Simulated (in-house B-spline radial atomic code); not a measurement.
**Fr⁴⁺: excited configurations**

How much energy does it take to promote electrons of Fr⁴⁺ to other shells? Each configuration is solved by itself and compared with the reference.

Method: scalar-relativistic (spin-free one-electron X2C) HSE06, spin-polarised, spherical density, exact exchange averaged over the configuration, Fermi nucleus, basis-set limit. Code: in-house B-spline radial atomic code version 1.

## (1) What is computed

```
element       : francium (Z = 87)
charge        : +4
electrons     : 83
configuration : [Xe] 4f14 5d10 6s2 6p3
Hamiltonian   : scalar-relativistic (X2C)
nucleus       : Fermi, rms radius 5.695 fm
```

The outer shells:

[Xe] 4f14 5d10 6s2 6p3
```
[Xe] core
4f [↑↓][↑↓][↑↓][↑↓][↑↓][↑↓][↑↓]
5d [↑↓][↑↓][↑↓][↑↓][↑↓]
6s [↑↓]
6p [↑ ][↑ ][↑ ]
```

Where spins are not typed, each open shell is filled with up spins first.

Settings, as recorded:

```ini
Z = 87
electrons = 83.0
configuration = [Xe] 4f14 5d10 6s2 6p3
hamiltonian = x2c
method = hse06
spin_polarised = True
nucleus = fermi
rms_radius = 5.6951
mass_number = 223
atomic_mass = 223.019734241
speed_of_light = 137.035999084
exact_exchange = averaged over the configuration
```

This reference run was done before. Its total energy is -24261.177333 hartree, and its levels are (the highest eight at most):

```tsv
orbital	occupation	energy (eV)	<r> (bohr)
5s down	1	-267.99	0.7523
5p up	3	-190.51	0.8454
5p down	3	-190.03	0.8452
5d up	5	-100.47	1.030
5d down	5	-99.839	1.022
6s up	1	-68.868	1.696
6s down	1	-65.131	1.681
6p up	3	-49.703	2.001
```

## (2) Run with [Xe] 4f13 5d10 6s2 6p3 7d1

Changes to the settings of step 1:

```diff
@@ -2,3 +2,3 @@
 electrons = 83.0
-configuration = [Xe] 4f14 5d10 6s2 6p3
+configuration = [Xe] 4f13 5d10 6s2 6p3 7d1
 hamiltonian = x2c
```

Run with:

```sh
$ python run_scf.py task.json out
```

task.json lists these runs, among others, and the program works through them in turn.

The program writes no log. Results of the run, from its result record (rounded, main fields):

```text
status: converged
iterations: 9
energy [hartree]: {"total": -24250.7484899, "kinetic": 28914.903161, "nuclear": -61745.1396436, "coulomb": 9014.5116033, "exact_exchange": -105.726705461, "xc": -329.296905232}
orbitals [hartree, bohr; first row names the columns]:
  - ["name", "occ", "eps", "<r>"]
  - ["1s up", 1.0, -3718.5152, 0.013893]
  - ["1s down", 1.0, -3718.5098, 0.013893]
  - ["2s up", 1.0, -683.92646, 0.061249]
  - ["2s down", 1.0, -683.92188, 0.061249]
  - ["2p up", 3.0, -582.39027, 0.056434]
  - ["2p down", 3.0, -582.38364, 0.056434]
  - ["3s up", 1.0, -171.67601, 0.15978]
  - ["3s down", 1.0, -171.62652, 0.15975]
  - ["3p up", 3.0, -142.79628, 0.16239]
  - ["3p down", 3.0, -142.74161, 0.16236]
  - ["3d up", 5.0, -113.83795, 0.14837]
  - ["3d down", 5.0, -113.78962, 0.14833]
  - ["4s up", 1.0, -43.973883, 0.34912]
  - ["4s down", 1.0, -43.8923, 0.34918]
  - ["4p up", 3.0, -34.381131, 0.37206]
  - ["4p down", 3.0, -34.299538, 0.37217]
  - ["4d up", 5.0, -23.493543, 0.38876]
  - ["4d down", 5.0, -23.405723, 0.38893]
  - ["5s up", 1.0, -10.606054, 0.74252]
  - ["5s down", 1.0, -10.566134, 0.74351]
  - ["5p up", 3.0, -7.6697615, 0.83083]
  - ["5p down", 3.0, -7.6354393, 0.83151]
  - ["4f up", 7.0, -11.922027, 0.39169]
  - ["4f down", 6.0, -11.848354, 0.39206]
  - ["5d up", 5.0, -4.2582536, 0.99723]
  - ["5d down", 5.0, -4.2238492, 0.9917]
  - ["6s up", 1.0, -2.8774377, 1.6308]
  - ["6s down", 1.0, -2.725735, 1.6185]
  - ["6p up", 3.0, -2.111302, 1.8981]
  - ["7d up", 1.0, -0.65211696, 4.9264]
sum_r [bohr^k]: {"-1": 743.1609, "1": 45.46754, "2": 67.6745}
energy_minus_base [hartree]: 10.4288436
```

Run time: 1.5 s. Hardware: 1 thread, shared host.

energy_minus_base is the energy less that of the reference run.

Radial density 4πr²n(r) and radial functions P(r) = rR(r):

```tsv
r (bohr)	4πr²n	4f down	7d up
0.00197	57.15	0.0000	0.0000
0.00318	86.98	0.0000	0.0001
0.00513	117.0	0.0000	0.0003
0.00827	130.7	0.0001	0.0011
0.0133	117.6	0.0008	0.0037
0.0215	110.9	0.0042	0.0114
0.0347	153.4	0.0206	0.0308
0.0559	157.9	0.0889	0.0662
0.0901	134.9	0.3153	0.0943
0.145	151.9	0.8368	0.0398
0.234	92.67	1.4979	-0.1030
0.378	98.04	1.5868	-0.0836
0.609	36.72	0.8706	0.1616
0.982	22.56	0.2047	0.1240
1.58	6.869	0.0150	-0.2680
2.55	1.280	0.0002	-0.1761
4.11	0.2505	0.0000	0.4814
6.63	0.1289	0.0000	0.3590
10.7	0.0006533	0.0000	0.0256
17.2	7.583e-08	0.0000	0.0003
```

On the record's full grid the radial density has clear maxima near r = 0.0083, 0.044, 0.11, 0.30, 5.2 bohr.

X-ray form factor of the spherical density:

```tsv
sinθ/λ (1/Å)	f (electrons)
0	83.000
0.1	79.221
0.2	72.473
0.3	64.806
0.4	57.905
0.6	46.914
0.8	38.816
1	32.758
1.4	23.893
1.8	18.219
2.5	13.557
4	7.888
6	4.785
```

## (3) [Xe] 4f14 5d10 6s2 6p2 6d1

Changes to the settings of step 2:

```diff
@@ -2,3 +2,3 @@
 electrons = 83.0
-configuration = [Xe] 4f13 5d10 6s2 6p3 7d1
+configuration = [Xe] 4f14 5d10 6s2 6p2 6d1
 hamiltonian = x2c
```

From the record:

```text
status: converged
iterations: 9
energy [hartree]: {"total": -24260.4381559, "kinetic": 28922.118383, "nuclear": -61838.8947108, "coulomb": 9093.23796671, "exact_exchange": -106.361936921, "xc": -330.537857906}
orbitals [hartree, bohr; first row names the columns]:
  - ["name", "occ", "eps", "<r>"]
  - ["1s up", 1.0, -3717.4144, 0.013893]
  - ["1s down", 1.0, -3717.4113, 0.013893]
  - ["2s up", 1.0, -682.74616, 0.061246]
  - ["2s down", 1.0, -682.74386, 0.061246]
  - ["2p up", 3.0, -581.21736, 0.05643]
  - ["2p down", 3.0, -581.21377, 0.05643]
  - ["3s up", 1.0, -170.38448, 0.15977]
  - ["3s down", 1.0, -170.38189, 0.15977]
  - ["3p up", 3.0, -141.50585, 0.16238]
  - ["3p down", 3.0, -141.50251, 0.16238]
  - ["3d up", 5.0, -112.55511, 0.14836]
  - ["3d down", 5.0, -112.55241, 0.14836]
  - ["4s up", 1.0, -42.836135, 0.35004]
  - ["4s down", 1.0, -42.831061, 0.35004]
  - ["4p up", 3.0, -33.280877, 0.37345]
  - ["4p down", 3.0, -33.275345, 0.37345]
  - ["4d up", 5.0, -22.420288, 0.3911]
  - ["4d down", 5.0, -22.415478, 0.39107]
  - ["5s up", 1.0, -9.9643722, 0.75206]
  - ["5s down", 1.0, -9.9482014, 0.75227]
  - ["5p up", 3.0, -7.0986347, 0.84531]
  - ["5p down", 3.0, -7.0824778, 0.845]
  - ["4f up", 7.0, -10.836262, 0.39707]
  - ["4f down", 7.0, -10.831791, 0.397]
  - ["5d up", 5.0, -3.7864124, 1.0266]
  - ["5d down", 5.0, -3.766208, 1.021]
  - ["6s up", 1.0, -2.5797023, 1.6864]
  - ["6s down", 1.0, -2.4725496, 1.6685]
  - ["6p up", 2.0, -1.8820697, 1.9903]
  - ["6d up", 1.0, -1.1244332, 2.6657]
sum_r [bohr^k]: {"-1": 744.2351, "1": 42.49101, "2": 47.14701}
energy_minus_base [hartree]: 0.739177567
```

Run time: 1.4 s. Hardware: 1 thread, shared host.

## (4) [Xe] 4f14 5d10 6s2 6p2 7f1

Changes to the settings of step 3:

```diff
@@ -2,3 +2,3 @@
 electrons = 83.0
-configuration = [Xe] 4f14 5d10 6s2 6p2 6d1
+configuration = [Xe] 4f14 5d10 6s2 6p2 7f1
 hamiltonian = x2c
```

From the record:

```text
status: converged
iterations: 15
energy [hartree]: {"total": -24259.6439941, "kinetic": 28921.398929, "nuclear": -61819.4693605, "coulomb": 9075.12959073, "exact_exchange": -106.335206966, "xc": -330.367946283}
orbitals [hartree, bohr; first row names the columns]:
  - ["name", "occ", "eps", "<r>"]
  - ["1s up", 1.0, -3717.639, 0.013893]
  - ["1s down", 1.0, -3717.6357, 0.013893]
  - ["2s up", 1.0, -682.97104, 0.061246]
  - ["2s down", 1.0, -682.96966, 0.061246]
  - ["2p up", 3.0, -581.44236, 0.05643]
  - ["2p down", 3.0, -581.43956, 0.05643]
  - ["3s up", 1.0, -170.6072, 0.15977]
  - ["3s down", 1.0, -170.60459, 0.15977]
  - ["3p up", 3.0, -141.72853, 0.16238]
  - ["3p down", 3.0, -141.72519, 0.16238]
  - ["3d up", 5.0, -112.77788, 0.14835]
  - ["3d down", 5.0, -112.77566, 0.14835]
  - ["4s up", 1.0, -43.057127, 0.35004]
  - ["4s down", 1.0, -43.052581, 0.35004]
  - ["4p up", 3.0, -33.501705, 0.37344]
  - ["4p down", 3.0, -33.49669, 0.37344]
  - ["4d up", 5.0, -22.640718, 0.39109]
  - ["4d down", 5.0, -22.636774, 0.39106]
  - ["5s up", 1.0, -10.180283, 0.75197]
  - ["5s down", 1.0, -10.166391, 0.75211]
  - ["5p up", 3.0, -7.31365, 0.84524]
  - ["5p down", 3.0, -7.2993806, 0.84473]
  - ["4f up", 7.0, -11.056748, 0.39703]
  - ["4f down", 7.0, -11.052786, 0.39697]
  - ["5d up", 5.0, -3.9999454, 1.0254]
  - ["5d down", 5.0, -3.9809095, 1.0201]
  - ["6s up", 1.0, -2.7739122, 1.669]
  - ["6s down", 1.0, -2.6761852, 1.6583]
  - ["6p up", 2.0, -2.0558621, 1.9553]
  - ["7f up", 1.0, -0.40936972, 7.339]
sum_r [bohr^k]: {"-1": 744.012, "1": 47.0539, "2": 99.54197}
energy_minus_base [hartree]: 1.5333394
```

Wall time 2.4 s (1 thread, shared host).

## (5) Run with [Kr] 4d9 4f14 5s2 5p6 5d10 6s2 6p3 6f1

Changes to the settings of step 4:

```diff
@@ -2,3 +2,3 @@
 electrons = 83.0
-configuration = [Xe] 4f14 5d10 6s2 6p2 7f1
+configuration = [Kr] 4d9 4f14 5s2 5p6 5d10 6s2 6p3 6f1
 hamiltonian = x2c
```

From the record:

```text
status: converged
iterations: 10
energy [hartree]: {"total": -24239.1488617, "kinetic": 28902.1101152, "nuclear": -61720.6953315, "coulomb": 9014.01383286, "exact_exchange": -105.469188688, "xc": -329.108289611}
orbitals [hartree, bohr; first row names the columns]:
  - ["name", "occ", "eps", "<r>"]
  - ["1s up", 1.0, -3718.802, 0.013893]
  - ["1s down", 1.0, -3718.7958, 0.013893]
  - ["2s up", 1.0, -684.16243, 0.061243]
  - ["2s down", 1.0, -684.11403, 0.061242]
  - ["2p up", 3.0, -582.63656, 0.056427]
  - ["2p down", 3.0, -582.58955, 0.056425]
  - ["3s up", 1.0, -171.64327, 0.15973]
  - ["3s down", 1.0, -171.61938, 0.15973]
  - ["3p up", 3.0, -142.76459, 0.16233]
  - ["3p down", 3.0, -142.73674, 0.16232]
  - ["3d up", 5.0, -113.84139, 0.14828]
  - ["3d down", 5.0, -113.79505, 0.14833]
  - ["4s up", 1.0, -43.946334, 0.34917]
  - ["4s down", 1.0, -43.829541, 0.3492]
  - ["4p up", 3.0, -34.358145, 0.3721]
  - ["4p down", 3.0, -34.230312, 0.37223]
  - ["4d up", 5.0, -23.473093, 0.38879]
  - ["4d down", 4.0, -23.383639, 0.38951]
  - ["4f up", 7.0, -11.87339, 0.39209]
  - ["4f down", 7.0, -11.785557, 0.3923]
  - ["5s up", 1.0, -10.574047, 0.74246]
  - ["5s down", 1.0, -10.533173, 0.74343]
  - ["5p up", 3.0, -7.6376261, 0.83086]
  - ["5p down", 3.0, -7.601634, 0.83145]
  - ["5d up", 5.0, -4.2269824, 0.99739]
  - ["5d down", 5.0, -4.1888413, 0.99153]
  - ["6s up", 1.0, -2.8470064, 1.632]
  - ["6s down", 1.0, -2.6967343, 1.6199]
  - ["6p up", 3.0, -2.0821557, 1.9038]
  - ["6f up", 1.0, -0.62383341, 4.2917]
sum_r [bohr^k]: {"-1": 742.8812, "1": 44.86179, "2": 61.67978}
energy_minus_base [hartree]: 22.0284718
```

Wall time 1.5 s (1 thread, shared host).

## (6) Run with [Xe] 4f14 5d9 6s2 6p3 6d1

Changes to the settings of step 5:

```diff
@@ -2,3 +2,3 @@
 electrons = 83.0
-configuration = [Kr] 4d9 4f14 5s2 5p6 5d10 6s2 6p3 6f1
+configuration = [Xe] 4f14 5d9 6s2 6p3 6d1
 hamiltonian = x2c
```

From the record:

```text
status: converged
iterations: 10
energy [hartree]: {"total": -24258.5643021, "kinetic": 28920.8197477, "nuclear": -61814.5699292, "coulomb": 9071.64262766, "exact_exchange": -106.212768591, "xc": -330.243979629}
orbitals [hartree, bohr; first row names the columns]:
  - ["name", "occ", "eps", "<r>"]
  - ["1s up", 1.0, -3717.7023, 0.013893]
  - ["1s down", 1.0, -3717.6972, 0.013893]
  - ["2s up", 1.0, -683.05102, 0.061246]
  - ["2s down", 1.0, -683.04013, 0.061245]
  - ["2p up", 3.0, -581.52197, 0.05643]
  - ["2p down", 3.0, -581.50963, 0.05643]
  - ["3s up", 1.0, -170.67944, 0.15977]
  - ["3s down", 1.0, -170.67241, 0.15977]
  - ["3p up", 3.0, -141.80106, 0.16238]
  - ["3p down", 3.0, -141.79245, 0.16238]
  - ["3d up", 5.0, -112.85294, 0.14835]
  - ["3d down", 5.0, -112.84259, 0.14835]
  - ["4s up", 1.0, -43.124578, 0.35]
  - ["4s down", 1.0, -43.109081, 0.35002]
  - ["4p up", 3.0, -33.56816, 0.3734]
  - ["4p down", 3.0, -33.552385, 0.37341]
  - ["4d up", 5.0, -22.706826, 0.39104]
  - ["4d down", 5.0, -22.689959, 0.39108]
  - ["5s up", 1.0, -10.235264, 0.74995]
  - ["5s down", 1.0, -10.167809, 0.74957]
  - ["5p up", 3.0, -7.3534742, 0.84065]
  - ["5p down", 3.0, -7.2757692, 0.84022]
  - ["4f up", 7.0, -11.121554, 0.39689]
  - ["4f down", 7.0, -11.106632, 0.39658]
  - ["5d up", 5.0, -4.0052755, 1.014]
  - ["5d down", 4.0, -3.9376219, 1.0082]
  - ["6s up", 1.0, -2.7107151, 1.6572]
  - ["6s down", 1.0, -2.5415745, 1.6423]
  - ["6p up", 3.0, -1.9693726, 1.9424]
  - ["6d up", 1.0, -1.1706884, 2.5748]
sum_r [bohr^k]: {"-1": 743.9564, "1": 43.01842, "2": 48.65537}
energy_minus_base [hartree]: 2.61303143
```

Wall time 1.5 s (1 thread, shared host).

## (7) [Xe] 4f14 5d10 6s2 6p2 6f1

Changes to the settings of step 6:

```diff
@@ -2,3 +2,3 @@
 electrons = 83.0
-configuration = [Xe] 4f14 5d9 6s2 6p3 6d1
+configuration = [Xe] 4f14 5d10 6s2 6p2 6f1
 hamiltonian = x2c
```

From the record:

```text
status: converged
iterations: 10
energy [hartree]: {"total": -24259.8656478, "kinetic": 28921.5974554, "nuclear": -61827.2769908, "coulomb": 9082.57075983, "exact_exchange": -106.339391654, "xc": -330.417480568}
orbitals [hartree, bohr; first row names the columns]:
  - ["name", "occ", "eps", "<r>"]
  - ["1s up", 1.0, -3717.549, 0.013893]
  - ["1s down", 1.0, -3717.5457, 0.013893]
  - ["2s up", 1.0, -682.88035, 0.061246]
  - ["2s down", 1.0, -682.87899, 0.061246]
  - ["2p up", 3.0, -581.35174, 0.05643]
  - ["2p down", 3.0, -581.34897, 0.05643]
  - ["3s up", 1.0, -170.5158, 0.15977]
  - ["3s down", 1.0, -170.51298, 0.15977]
  - ["3p up", 3.0, -141.63716, 0.16238]
  - ["3p down", 3.0, -141.6336, 0.16238]
  - ["3d up", 5.0, -112.68655, 0.14835]
  - ["3d down", 5.0, -112.68412, 0.14835]
  - ["4s up", 1.0, -42.966031, 0.35004]
  - ["4s down", 1.0, -42.96136, 0.35004]
  - ["4p up", 3.0, -33.41066, 0.37344]
  - ["4p down", 3.0, -33.405552, 0.37345]
  - ["4d up", 5.0, -22.549716, 0.39109]
  - ["4d down", 5.0, -22.545663, 0.39106]
  - ["5s up", 1.0, -10.090192, 0.75206]
  - ["5s down", 1.0, -10.075579, 0.75215]
  - ["5p up", 3.0, -7.2242903, 0.84542]
  - ["5p down", 3.0, -7.2089002, 0.84485]
  - ["4f up", 7.0, -10.965791, 0.39704]
  - ["4f down", 7.0, -10.961565, 0.39698]
  - ["5d up", 5.0, -3.9123605, 1.026]
  - ["5d down", 5.0, -3.8915434, 1.0207]
  - ["6s up", 1.0, -2.6916933, 1.6715]
  - ["6s down", 1.0, -2.5928924, 1.6612]
  - ["6p up", 2.0, -1.9763528, 1.9616]
  - ["6f up", 1.0, -0.60438495, 4.4837]
sum_r [bohr^k]: {"-1": 744.1017, "1": 44.22394, "2": 61.53268}
energy_minus_base [hartree]: 1.31168573
```

Run time: 1.5 s. Hardware: 1 thread, shared host.

## (8) All configurations in order

| net move | configuration | 2|M_S|+1 | energy above the reference (eV) | largest <r> (bohr) |
| --- | --- | --- | --- | --- |
| 6p → 6d | [Xe] 4f14 5d10 6s2 6p2 6d1 | 4 | 20.114 | 2.67 |
| 6p → 6f | [Xe] 4f14 5d10 6s2 6p2 6f1 | 4 | 35.693 | 4.48 |
| 6p → 7f | [Xe] 4f14 5d10 6s2 6p2 7f1 | 4 | 41.724 | 7.34 |
| 5d → 6d | [Xe] 4f14 5d9 6s2 6p3 6d1 | 6 | 71.104 | 2.57 |
| 4f → 7d | [Xe] 4f13 5d10 6s2 6p3 7d1 | 6 | 283.78 | 4.93 |
| 4d → 6f | [Kr] 4d9 4f14 5s2 5p6 5d10 6s2 6p3 6f1 | 6 | 599.43 | 4.29 |

What this shows: At the bottom stands 6p → 6d (20.114 eV), at the top 4d → 6f (599.43 eV). 2 of them lie more than 60 % above minus the reference's highest level (49.703 eV), in the range where a state can decay by emitting an electron. The reference has 2|M_S|+1 = 4; 3 of the configurations differ from it in spin. These are spherical averages at the typed spins, not spectroscopic levels.
